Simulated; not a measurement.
# GaP4: what a guessed cell relaxes into, part 2 of 3

Where does this trial cell of GaP4 go when cell and atoms are let free?

DFT PBE, scalar-relativistic, plane waves, PAW. The steps go on from the part before.

### Step 4. Final relaxation

The end of the coarse run is made exact in the group found at a tolerance of 0.06 Å and reduced to its primitive cell.

input.yaml reads:

```yaml
crystal:
  lattice:
    - [-3.5247242098, 3.5247242098, 2.0535431278]
    - [3.5247242098, -3.5247242098, 2.0535431278]
    - [3.5247242098, 3.5247242098, -2.0535431278]
  atoms:
    - { symbol: Ga, position: [0.0, 0.0, 0.0] }
    - { symbol: P, position: [0.5912516358, 0.1246506211, 0.7159022569] }
    - { symbol: P, position: [0.4087483642, 0.8753493789, 0.2840977431] }
    - { symbol: P, position: [0.1246506211, 0.4087483642, 0.5333989853] }
    - { symbol: P, position: [0.8753493789, 0.5912516358, 0.4666010147] }
basis:
  ecutwfc: 420
kpoints:
  mp_grid: { grid: [10, 10, 10] }
hamiltonian:
  xc: pbe
scf:
  occupations: { method: gaussian, width: 0.1 }
output:
  forces: true
  stress: true
  eigenvalues: true
relax:
  adjacent_minimum: "off"
  f_tol: 0.01
  max_steps: 80
  cell: { stress_tol: 0.05 }
```

Command:

```
$ dft run input.yaml --threads 1 --pin off --max-ram 2560MiB --backend cpu --events-out ev --progress --plain --runs-dir out
```

The program printed:

```text
Warning: RAYON_NUM_THREADS=1 ignored (pool sized by the plan → 1); use --threads N
Engine: dft, x86_64-unknown-linux-gnu
Pseudopotentials: kind: paw
Pseudopotential: Ga, paw, valence charge 13, recommended cutoff 420 eV (normal), Ga.paw
Pseudopotential: P, paw, valence charge 5, recommended cutoff 420 eV (normal), P.paw
Functional definition: PBE
  parameter kappa = 0.804
  parameter beta = 0.06672455060314922
  exchange = pbe_x(kappa = kappa, mu = beta*pi^2/3)
  correlation = pbe_c(beta = beta)
Crystal: 5 atoms, lattice volume = 102.050 Å³
Basis set: ecut = 420 eV, 1979 PW (Γ), exchange–correlation on 80×80×80 points (8 copies of the dense FFT grid, shifted against one another)
Bands: 22, of which v1, the nominal top of the filled ones, is band 17 counted from 1 (16 counted from 0)
Symmetry: 8 space group operations
Space group: I4/m (ITA 87), of the structure as read, at distance tolerance 4.7e-5 Å
k-points: 144 of 1000
Non-local potential: Ga, projectors of the file, l = 0: 2, l = 1: 2, l = 2: 3, l = 3: 1
Non-local potential: P, projectors of the file, l = 0: 2, l = 1: 2, l = 2: 2
PAW form: soft (Blöchl's): semilocal exchange-correlation on the pseudo side does not see the compensation charge
PAW one-centre angular grid: Ga, 590 points (default); XC on 64 Gauss nodes
PAW one-centre angular grid: P, 110 points (default); XC on 64 Gauss nodes
Initial density: superposition of atomic densities (neutral atoms: chi_scale 0, normalization atom), corrected by the library's trained network
Initial wavefunctions: pseudopotential atomic-orbital guess
Functional: x = pbe(κ = 0.804, μ = 0.2195149727645171), c = pbe(β = 0.06672455060314922)
SCF iter   1: F=—  HF=-6803.421250 eV  |F-HF|=—  |Δ(HF+E_count)|=         —  Δρ=3.65e-3  dr2=1.59e-2  ethr=1.77e-3  ⟨swp⟩=7.7  Hψ=18287  notcnv=0
preconditioner: auto → Kerker (q_TF=auto, 2.260 Å⁻¹)  [metal: Δε(μ)=0.018 eV  Ē_g=10.773 eV  σ=0.100 eV  W_gap=0.10  n_scr=16 (ndim 8)  ℏωp=21.1 eV  f_vac=0.000  D(μ)=2.20/eV (n_scr^D=16)]
SCF iter   2: F=—  HF=-6803.417998 eV  |F-HF|=—  |Δ(HF+E_count)|=   3.25e-3  Δρ=2.24e-3  dr2=6.50e-3  ethr=4.80e-5  ⟨swp⟩=2.0  Hψ=5717  notcnv=0  defer=1
SCF iter   3: F=—  HF=-6803.417020 eV  |F-HF|=—  |Δ(HF+E_count)|=   9.77e-4  Δρ=6.38e-4  dr2=8.12e-4  ethr=1.97e-5  ⟨swp⟩=2.0  Hψ=4792  notcnv=0  defer=1
SCF iter   4: F=—  HF=-6803.416827 eV  |F-HF|=—  |Δ(HF+E_count)|=   1.93e-4  Δρ=2.75e-4  dr2=1.65e-4  ethr=2.46e-6  ⟨swp⟩=3.0  Hψ=5946  notcnv=0  defer=1
SCF iter   5: F=—  HF=-6803.416812 eV  |F-HF|=—  |Δ(HF+E_count)|=   1.53e-5  Δρ=1.22e-4  dr2=1.73e-5  ethr=5.01e-7  ⟨swp⟩=2.0  Hψ=5420  notcnv=0  defer=1
SCF iter   6: F=—  HF=-6803.416799 eV  |F-HF|=—  |Δ(HF+E_count)|=   1.32e-5  Δρ=3.45e-5  dr2=1.89e-6  ethr=5.23e-8  ⟨swp⟩=2.0  Hψ=5528  notcnv=0  defer=1
SCF iter   7: F=—  HF=-6803.416799 eV  |F-HF|=—  |Δ(HF+E_count)|=   5.06e-7  Δρ=9.45e-6  dr2=1.42e-7  ethr=5.72e-9  ⟨swp⟩=2.0  Hψ=4177  notcnv=0  defer=1
SCF iter   8: F=-6803.416800 eV  HF=-6803.416800 eV  |F-HF|=5.46e-9  |Δ(HF+E_count)|=   6.90e-8  Δρ=3.77e-6  dr2=1.99e-8  ethr=3.03e-10  ⟨swp⟩=9.1  Hψ=15648  notcnv=0
SCF 1 converged in 8 iterations: F = -6803.416800 eV  dr2 = 1.99e-8
relax step   1: F+E_penalty+E_count = -6803.41679954 eV  Δ(F+E_penalty+E_count) = +0.000e0 eV  max|allowed force component| = 2.861e-2 eV/Å  Δτ_max = 0.0000 Å  P = +0.423 GPa  Ω = 102.050 Å³  (8 SCF iters, dr2 threshold 1.00e-7 eV, accepted)
Crystal: 5 atoms, lattice volume = 101.585 Å³
Basis set: ecut = 420 eV, 1987 PW (Γ), exchange–correlation on 80×80×80 points (8 copies of the dense FFT grid, shifted against one another)
Initial density: handed on by an earlier stage of this run
Initial wavefunctions: those handed on with the density
iter 1 solved again at ethr=4.81e-6 eV; its pass at ethr=3.10e-3 eV (dr2=1.59e-3 eV) is discarded
SCF iter   1: F=—  HF=-6803.451647 eV  |F-HF|=—  |Δ(HF+E_count)|=         —  Δρ=1.31e-3  dr2=1.51e-3  ethr=4.81e-6  ⟨swp⟩=2.5  Hψ=21640  notcnv=0
preconditioner: auto → Kerker (q_TF=auto, 2.262 Å⁻¹)  [metal: Δε(μ)=0.025 eV  Ē_g=10.767 eV  σ=0.100 eV  W_gap=0.14  n_scr=16 (ndim 8)  ℏωp=21.2 eV  f_vac=0.000  D(μ)=1.92/eV (n_scr^D=16)]
SCF iter   2: F=—  HF=-6803.451434 eV  |F-HF|=—  |Δ(HF+E_count)|=   2.13e-4  Δρ=8.04e-4  dr2=6.19e-4  ethr=4.56e-6  ⟨swp⟩=1.0  Hψ=3173  notcnv=0
SCF iter   3: F=—  HF=-6803.451315 eV  |F-HF|=—  |Δ(HF+E_count)|=   1.19e-4  Δρ=1.17e-4  dr2=1.93e-5  ethr=1.88e-6  ⟨swp⟩=2.5  Hψ=5354  notcnv=0
SCF iter   4: F=—  HF=-6803.451311 eV  |F-HF|=—  |Δ(HF+E_count)|=   3.57e-6  Δρ=6.99e-5  dr2=7.68e-6  ethr=5.86e-8  ⟨swp⟩=2.1  Hψ=5440  notcnv=0
SCF iter   5: F=—  HF=-6803.451311 eV  |F-HF|=—  |Δ(HF+E_count)|=   3.36e-7  Δρ=2.68e-5  dr2=8.34e-7  ethr=2.33e-8  ⟨swp⟩=2.0  Hψ=5450  notcnv=0
SCF iter   6: F=-6803.451311 eV  HF=-6803.451311 eV  |F-HF|=2.85e-9  |Δ(HF+E_count)|=   1.25e-7  Δρ=7.85e-6  dr2=1.23e-7  ethr=1.52e-9  ⟨swp⟩=7.2  Hψ=15638  notcnv=0
SCF 2 converged in 6 iterations: F = -6803.451311 eV  dr2 = 1.23e-7
relax step   2: F+E_penalty+E_count = -6803.45131088 eV  Δ(F+E_penalty+E_count) = -3.451e-2 eV  max|allowed force component| = 4.341e-2 eV/Å  Δτ_max = 0.0071 Å  P = -0.052 GPa  Ω = 101.585 Å³  energy of the carried Pulay correction = +6.774e-5 eV  (6 SCF iters, dr2 threshold 5.00e-7 eV, accepted)
Crystal: 5 atoms, lattice volume = 94.802 Å³
Basis set: ecut = 420 eV, 1863 PW (Γ), exchange–correlation on 80×80×80 points (8 copies of the dense FFT grid, shifted against one another)
iter 1 solved again at ethr=6.15e-5 eV; its pass at ethr=3.10e-3 eV (dr2=2.03e-2 eV) is discarded
SCF iter   1: F=—  HF=-6803.527056 eV  |F-HF|=—  |Δ(HF+E_count)|=         —  Δρ=5.37e-3  dr2=2.05e-2  ethr=6.15e-5  ⟨swp⟩=2.1  Hψ=25365  notcnv=0
preconditioner: auto → Kerker (q_TF=auto, 2.288 Å⁻¹)  [metal: Δε(μ)=0.013 eV  Ē_g=10.835 eV  σ=0.100 eV  W_gap=0.07  n_scr=16 (ndim 8)  ℏωp=21.9 eV  f_vac=0.000  D(μ)=2.04/eV (n_scr^D=16)]
SCF iter   2: F=—  HF=-6803.524489 eV  |F-HF|=—  |Δ(HF+E_count)|=   2.57e-3  Δρ=3.35e-3  dr2=8.52e-3  ethr=6.15e-5  ⟨swp⟩=1.0  Hψ=3168  notcnv=0
SCF iter   3: F=—  HF=-6803.523169 eV  |F-HF|=—  |Δ(HF+E_count)|=   1.32e-3  Δρ=4.46e-4  dr2=1.61e-4  ethr=2.58e-5  ⟨swp⟩=2.9  Hψ=5642  notcnv=0
SCF iter   4: F=—  HF=-6803.523086 eV  |F-HF|=—  |Δ(HF+E_count)|=   8.26e-5  Δρ=2.59e-4  dr2=6.36e-5  ethr=4.88e-7  ⟨swp⟩=2.4  Hψ=5709  notcnv=0
SCF iter   5: F=—  HF=-6803.523087 eV  |F-HF|=—  |Δ(HF+E_count)|=   7.49e-7  Δρ=8.08e-5  dr2=9.00e-6  ethr=1.93e-7  ⟨swp⟩=2.1  Hψ=5483  notcnv=0
SCF iter   6: F=—  HF=-6803.523086 eV  |F-HF|=—  |Δ(HF+E_count)|=   9.10e-7  Δρ=3.22e-5  dr2=1.43e-6  ethr=2.73e-8  ⟨swp⟩=2.4  Hψ=5414  notcnv=0
SCF iter   7: F=-6803.523086 eV  HF=-6803.523086 eV  |F-HF|=1.33e-8  |Δ(HF+E_count)|=   1.22e-7  Δρ=6.29e-6  dr2=6.99e-8  ethr=1.52e-9  ⟨swp⟩=7.4  Hψ=17492  notcnv=0
SCF 3 converged in 7 iterations: F = -6803.523086 eV  dr2 = 6.99e-8
relax step   3: F+E_penalty+E_count = -6803.52308631 eV  Δ(F+E_penalty+E_count) = -7.178e-2 eV  max|allowed force component| = 2.181e-1 eV/Å  Δτ_max = 0.0470 Å  P = +0.416 GPa  Ω = 94.802 Å³  energy of the carried Pulay correction = +1.092e-3 eV  (7 SCF iters, dr2 threshold 5.00e-7 eV, accepted)
[... from here on, the SCF cycles and remarks between the steps are left out ...]
relax step   4: F+E_penalty+E_count = -6803.56746602 eV  Δ(F+E_penalty+E_count) = -4.438e-2 eV  max|allowed force component| = 1.323e-1 eV/Å  Δτ_max = 0.0875 Å  P = +0.822 GPa  Ω = 87.645 Å³  energy of the carried Pulay correction = +2.253e-3 eV  (7 SCF iters, dr2 threshold 5.00e-7 eV, accepted)
relax step   5: F+E_penalty+E_count = -6803.57037933 eV  Δ(F+E_penalty+E_count) = -2.913e-3 eV  max|allowed force component| = 2.999e-1 eV/Å  Δτ_max = 0.0338 Å  P = +2.287 GPa  Ω = 85.539 Å³  energy of the carried Pulay correction = +2.612e-3 eV  (7 SCF iters, dr2 threshold 5.00e-7 eV, accepted)
relax step   6: F+E_penalty+E_count = -6803.60407222 eV  Δ(F+E_penalty+E_count) = -3.369e-2 eV  max|allowed force component| = 1.428e-1 eV/Å  Δτ_max = 0.0314 Å  P = -1.262 GPa  Ω = 91.305 Å³  energy of the carried Pulay correction = +1.649e-3 eV  (7 SCF iters, dr2 threshold 5.00e-7 eV, accepted)
relax step   7: F+E_penalty+E_count = -6803.61449954 eV  Δ(F+E_penalty+E_count) = -1.043e-2 eV  max|allowed force component| = 1.347e-2 eV/Å  Δτ_max = 0.0277 Å  P = +0.146 GPa  Ω = 89.444 Å³  energy of the carried Pulay correction = +1.953e-3 eV  (7 SCF iters, dr2 threshold 5.00e-7 eV, accepted)
relax step   8: F+E_penalty+E_count = -6803.61718792 eV  Δ(F+E_penalty+E_count) = -2.688e-3 eV  max|allowed force component| = 8.613e-2 eV/Å  Δτ_max = 0.0106 Å  P = +0.238 GPa  Ω = 88.937 Å³  energy of the carried Pulay correction = +2.037e-3 eV  (6 SCF iters, dr2 threshold 5.00e-7 eV, accepted)
relax step   9: F+E_penalty+E_count = -6803.61793471 eV  Δ(F+E_penalty+E_count) = -7.468e-4 eV  max|allowed force component| = 1.691e-2 eV/Å  Δτ_max = 0.0053 Å  P = -0.083 GPa  Ω = 88.961 Å³  energy of the carried Pulay correction = +2.033e-3 eV  (4 SCF iters, dr2 threshold 4.64e-7 eV, accepted)
relax step  10: F+E_penalty+E_count = -6803.61799632 eV  Δ(F+E_penalty+E_count) = -6.161e-5 eV  max|allowed force component| = 1.168e-3 eV/Å  Δτ_max = 0.0012 Å  P = +0.002 GPa  Ω = 88.901 Å³  energy of the carried Pulay correction = +2.043e-3 eV  (4 SCF iters, dr2 threshold 2.61e-8 eV, accepted)
relax step  11: F+E_penalty+E_count = -6803.62229903 eV  Δ(F+E_penalty+E_count) = -4.303e-3 eV  max|allowed force component| = 1.143e-3 eV/Å  Δτ_max = 0.0000 Å  P = +0.101 GPa  Ω = 88.901 Å³  stress off target by 3.03e-1 GPa  SCF on the basis re-selected at this cell (its energy is not comparable with the rows above)  (9 SCF iters)
relax step  12: F+E_penalty+E_count = -6803.62248182 eV  Δ(F+E_penalty+E_count) = -1.828e-4 eV  max|allowed force component| = 1.397e-3 eV/Å  Δτ_max = 0.0018 Å  P = +0.017 GPa  Ω = 88.944 Å³  energy of the carried Pulay correction = -7.660e-6 eV  (4 SCF iters, dr2 threshold 2.30e-7 eV, accepted)
iter 1 solved again at ethr=4.66e-7 eV; its pass at ethr=3.10e-3 eV (dr2=1.54e-4 eV) is discarded
SCF iter   1: F=—  HF=-6803.622455 eV  |F-HF|=—  |Δ(HF+E_count)|=         —  Δρ=7.44e-5  dr2=1.96e-7  ethr=4.66e-7  ⟨swp⟩=4.0  Hψ=28100  notcnv=0
eigensolver tolerance schedule: the retry pair's looser diagonalisation over-reported the residual by 782.42 of it (diagonalisation noise at 0.13 of the residual, at the tolerance the schedule requests for it); recorded, not acted on — ethr = c·dr2/N_el stays at c = 1.0e-1
preconditioner: auto → Kerker (q_TF=auto, 2.313 Å⁻¹)  [metal: Δε(μ)=0.009 eV  Ē_g=10.932 eV  σ=0.100 eV  W_gap=0.05  n_scr=16 (ndim 8)  ℏωp=22.6 eV  f_vac=0.000  D(μ)=1.60/eV (n_scr^D=12)]
SCF iter   2: F=—  HF=-6803.622482 eV  |F-HF|=—  |Δ(HF+E_count)|=   2.65e-5  Δρ=3.79e-5  dr2=7.56e-8  ethr=5.95e-10  ⟨swp⟩=2.8  Hψ=5484  notcnv=0
SCF iter   3: F=—  HF=-6803.622490 eV  |F-HF|=—  |Δ(HF+E_count)|=   8.85e-6  Δρ=3.19e-6  dr2=6.55e-9  ethr=2.29e-10  ⟨swp⟩=2.2  Hψ=4669  notcnv=0
SCF iter   4: F=—  HF=-6803.622490 eV  |F-HF|=—  |Δ(HF+E_count)|=   3.64e-8  Δρ=1.53e-6  dr2=1.65e-9  ethr=1.99e-11  ⟨swp⟩=2.0  Hψ=5426  notcnv=0
SCF iter   5: F=—  HF=-6803.622490 eV  |F-HF|=—  |Δ(HF+E_count)|=   4.26e-9  Δρ=6.21e-7  dr2=3.05e-10  ethr=5.01e-12  ⟨swp⟩=2.0  Hψ=5525  notcnv=0
SCF iter   6: F=-6803.622490 eV  HF=-6803.622490 eV  |F-HF|=6.37e-12  |Δ(HF+E_count)|=   1.08e-9  Δρ=1.63e-7  dr2=3.90e-11  ethr=1.00e-12  ⟨swp⟩=5.4  Hψ=15845  notcnv=0
SCF 13 converged in 6 iterations: F = -6803.622490 eV  dr2 = 3.90e-11
relax step  13: F+E_penalty+E_count = -6803.62249040 eV  Δ(F+E_penalty+E_count) = -8.579e-6 eV  max|allowed force component| = 1.406e-3 eV/Å  Δτ_max = 0.0000 Å  P = +0.017 GPa  Ω = 88.944 Å³  stress off target by 2.41e-2 GPa  SCF on the basis re-selected at this cell (its energy is not comparable with the rows above)  (6 SCF iters)
basis re-selected at this cell: Δ(F+E_penalty+E_count) = -8.579e-6 eV, ΔP = +0.000 GPa vs the last step (what re-selecting the basis moved, of the pressure what is left beyond the Pulay correction that the steps carried, after the strain that the cell walked since its last selection, with what the two solves' SCF thresholds leave and, on support functions, any second-order correction that the steps lacked; it is no measure of the basis error at this ecutwfc). This SCF's stress stands 2.41e-2 GPa from its target on what of the cell is left free (relax.cell.stress_tol is 5.00e-2 GPa) and its largest allowed force component is 1.41e-3 eV/Å (relax.f_tol is 1.00e-2 eV/Å): within both
SCF converged after 6 iterations
Free energy (F): -6803.622490 eV
Harris-Foulkes:  -6803.622490 eV  (|F-HF|=6.37e-12)
Internal energy: -6803.614512 eV  (E = F + TS)
E sigma→0 (E₀):  -6803.618501 eV
Entropy (-TS):   -0.007978 eV (-1.596 meV/atom)
Fermi energy:    8.631980 eV
--- Per-component energies (eV) ---
  E_band       = -2.352102
  E_kinetic    = 391.046665
  E_local      = -2336.675951  (includes V_loc(G=0)·N_el)
  E_nonlocal   = 558.763959
  E_hartree    = 1060.438209
  E_xc         = -312.632962
  E_vxc        = -297.968462  (∫ρ·V_xc dr)
  E_paw        = -4264.251047  (= ΣΔE_a)
  E_vpaw       = -438.394644  (= ΣTr[D̂ρ^β])
  E_aug_tail   = -0.000110  (compensation charges beyond the density's cutoff)
  E_ewald      = -1900.303275
  E_smearing   = -0.007978  (= −TS)
  E_closure    = 0.000000  (closes the sum)
  Σ components = -6803.622490   (vs F -6803.622490, Δ=0.00e0)
--- Forces (eV/Å), atoms counted from 1 ---
  atom   1  Ga     0.00000000     0.00000000    -0.00000000
  atom   2  P      0.00125023     0.00140564     0.00000000
  atom   3  P     -0.00125023    -0.00140564     0.00000000
  atom   4  P     -0.00140564     0.00125023    -0.00000000
  atom   5  P      0.00140564    -0.00125023     0.00000000
  max |Σ_I F_I| component: 1.39e-17 eV/Å
--- Stress (GPa, compression-positive) ---
        0.013611      -0.000000       0.000000
        0.000000       0.013611       0.000000
        0.000000      -0.000000       0.024051
  P = ⅓ Tr σ = 0.0171 GPa (0.171 kbar)
--- Band table (eV; the first three rows and the last of 144) ---
  k-point 0: bands = ["-6.6343", "-6.3554", "-6.3233", "-6.3233", "-6.2666", "-6.2291", "-0.9771", "0.6799", "0.6799", "1.7514", "2.8098", "3.8074", "4.8377", "4.8377", "6.6182", "6.6182", "6.8212", "8.5695", "9.7228", "10.8089", "11.8264", "11.8264"]
  k-point 1: bands = ["-6.5994", "-6.3552", "-6.3234", "-6.3227", "-6.2665", "-6.2207", "-1.0188", "0.1405", "0.7072", "2.1332", "2.7495", "3.9912", "4.7720", "5.0948", "6.5095", "6.7965", "6.9544", "8.2016", "9.9636", "10.1574", "12.2983", "12.6559"]
  k-point 2: bands = ["-6.5126", "-6.3548", "-6.3239", "-6.3214", "-6.2663", "-6.1860", "-1.1406", "-0.6763", "0.7800", "2.5820", "2.6069", "4.3649", "4.7156", "5.8003", "6.2709", "7.1165", "7.2857", "7.6030", "9.4955", "10.5916", "13.1017", "13.2643"]
  k-point 143: bands = ["-6.4656", "-6.3819", "-6.3185", "-6.3185", "-6.2675", "-5.2349", "-1.6254", "-1.4748", "-1.4748", "1.4526", "1.6675", "6.3870", "6.7361", "6.9022", "6.9022", "8.8945", "8.8945", "10.3445", "10.6693", "11.4802", "11.8500", "11.8500"]
--- Relaxed structure (11 steps of the walk, 11 accepted, 2 SCFs on fresh bases) ---
  F+E_penalty+E_count = -6803.62249040 eV   max|allowed force component| = 1.406e-3 eV/Å   (the final SCF, on the basis selected at the relaxed cell)
  cell:  # Å, volume = 88.9440 Å³
    - [-3.0909200977419546, 3.0909200977419546, 2.3274538289100017]
    - [3.0909200977419546, -3.0909200977419546, 2.3274538289100017]
    - [3.0909200977419546, 3.0909200977419546, -2.3274538289100017]
  atoms:
    - { symbol: Ga, position: [-5.290224763972173e-19, 5.075385982333588e-20, -4.782686165738814e-19] }
    - { symbol: P, position: [0.6054675488630534, 0.13722389752309475, 0.7426914463861481] }
    - { symbol: P, position: [0.3945324511369465, 0.8627761024769053, 0.2573085536138516] }
    - { symbol: P, position: [0.13722389752309472, 0.3945324511369464, 0.5317563486600412] }
    - { symbol: P, position: [0.862776102476905, 0.6054675488630533, 0.46824365133995877] }
```

It took 8.6 min on 1 thread of Intel Xeon at 2.50GHz (Skylake/Cascade Lake), shared host; peak memory 0.6 GiB.

Relaxation path:

```csv
step,E - E(step 1) (eV/cell),largest force component (eV/Å),pressure (GPa),volume (Å³)
1,0.0000,0.0286,0.42,102.05
2,-0.0345,0.0434,-0.05,101.59
3,-0.1063,0.2181,0.42,94.80
4,-0.1507,0.1323,0.82,87.64
5,-0.1536,0.2999,2.29,85.54
6,-0.1873,0.1428,-1.26,91.30
7,-0.1977,0.0135,0.15,89.44
8,-0.2004,0.0861,0.24,88.94
9,-0.2011,0.0169,-0.08,88.96
10,-0.2012,0.0012,0.00,88.90
11,-0.2055,0.0011,0.10,88.90
12,-0.2057,0.0014,0.02,88.94
13,-0.2057,0.0014,0.02,88.94
```

Step 1 is the start. Steps 11, 13 each repeat the geometry before them on a plane-wave basis chosen anew, so the energy can jump there without any move.

Lengths and angles in the start's conventional setting:

|  | before | after | change |
| --- | --- | --- | --- |
| a (Å) | 7.049 | 6.182 | -12.3 % |
| b (Å) | 7.049 | 6.182 | -12.3 % |
| c (Å) | 4.107 | 4.655 | +13.3 % |
| volume (Å³/atom) | 20.41 | 17.79 | -12.8 % |
| shortest distance (Å) | 2.178 | 2.140 | -1.8 % |
| space group (0.01 Å) | I4/m | I4/m | same |

Forces and stress were held to the start's 8 operations: a distortion of lower symmetry was not tested.

(Continued in part 3 of 3.)
